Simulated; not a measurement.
# AlO3: the cost of one run

Method: DFT PBE+D3(BJ), plane waves, PAW, scalar-relativistic, no spin polarisation.

## 1. The starting structure

The cell holds 16 atoms (Al4O12): a = 5.474 Å, b = 6.174 Å, c = 3.620 Å, α = 86.99°, β = 94.04°, γ = 87.72°.

As a file:

```xyz
16
Lattice="5.4695 0.1150 -0.1945 0.1216 6.1706 0.1592 -0.1285 0.0994 3.6161" Properties=species:S:1:pos:R:3 pbc="T T T"
O    -0.0427    1.7305    3.4797
O     2.6855    4.7005    1.4945
O     2.7476    1.6796    1.9474
O     5.2014    4.9341    0.2905
Al    2.1791    1.6690    0.3148
Al    0.3518    4.5752    2.1764
Al    4.5659    1.8964    1.3961
Al    3.4934    4.7451    3.5418
O     0.9636    0.2747    1.4626
O     2.2413    5.9081    3.0983
O     3.6355    2.6268    0.2561
O     4.6429    3.5892    2.2189
O     4.3928    6.0750    2.2523
O     3.6182    0.6240    0.3367
O     1.6067    3.6835    3.4471
O     1.0268    2.6267    1.7641
```

## 2. Dynamics

Contents of input.yaml:

```yaml
crystal:
  lattice:
    - [5.469535, 0.114969, -0.194518]
    - [0.121616, 6.170608, 0.159214]
    - [-0.128523, 0.099447, 3.616086]
  atoms:
    - { symbol: O, position: [0.008647, 0.264953, 0.951072] }
    - { symbol: O, position: [0.483951, 0.746191, 0.406481] }
    - { symbol: O, position: [0.509735, 0.253754, 0.554783] }
    - { symbol: O, position: [0.935874, 0.780621, 0.096313] }
    - { symbol: Al, position: [0.394865, 0.261562, 0.096768] }
    - { symbol: Al, position: [0.061536, 0.731075, 0.572994] }
    - { symbol: Al, position: [0.838289, 0.284963, 0.418638] }
    - { symbol: Al, position: [0.645291, 0.741146, 0.981527] }
    - { symbol: O, position: [0.18511, 0.034409, 0.41291] }
    - { symbol: O, position: [0.408644, 0.936352, 0.837562] }
    - { symbol: O, position: [0.657584, 0.412022, 0.088047] }
    - { symbol: O, position: [0.851433, 0.555569, 0.634962] }
    - { symbol: O, position: [0.796447, 0.959616, 0.623435] }
    - { symbol: O, position: [0.662531, 0.086763, 0.124942] }
    - { symbol: O, position: [0.30314, 0.576079, 0.944207] }
    - { symbol: O, position: [0.189785, 0.414414, 0.479816] }
kpoints:
  mp_grid: { grid: [3, 3, 4] }
magnetization:
  spin_polarized: false
scf:
  occupations: { method: cold, width: 0.15 }
hamiltonian:
  pseudopotentials: { kind: paw }
  xc: pbe
  dispersion: d3bj
basis:
  ecutwfc: "550 eV"
md:
  timestep: 1.5
  n_steps: 30
  ensemble: nve
  temperature: 2000.0
  initial_velocities: maxwell_boltzmann
  seed: 481930
```

Started as:

```
$ dft run input.yaml --threads 2 --pin off --max-ram 2560MiB --backend cpu --events-out ev --progress --plain --runs-dir out
```

Q: Estimate wall time and peak memory on 2 threads of Arm Neoverse V1, shared host.

About 4.5 min, with a peak of 0.61 GiB.
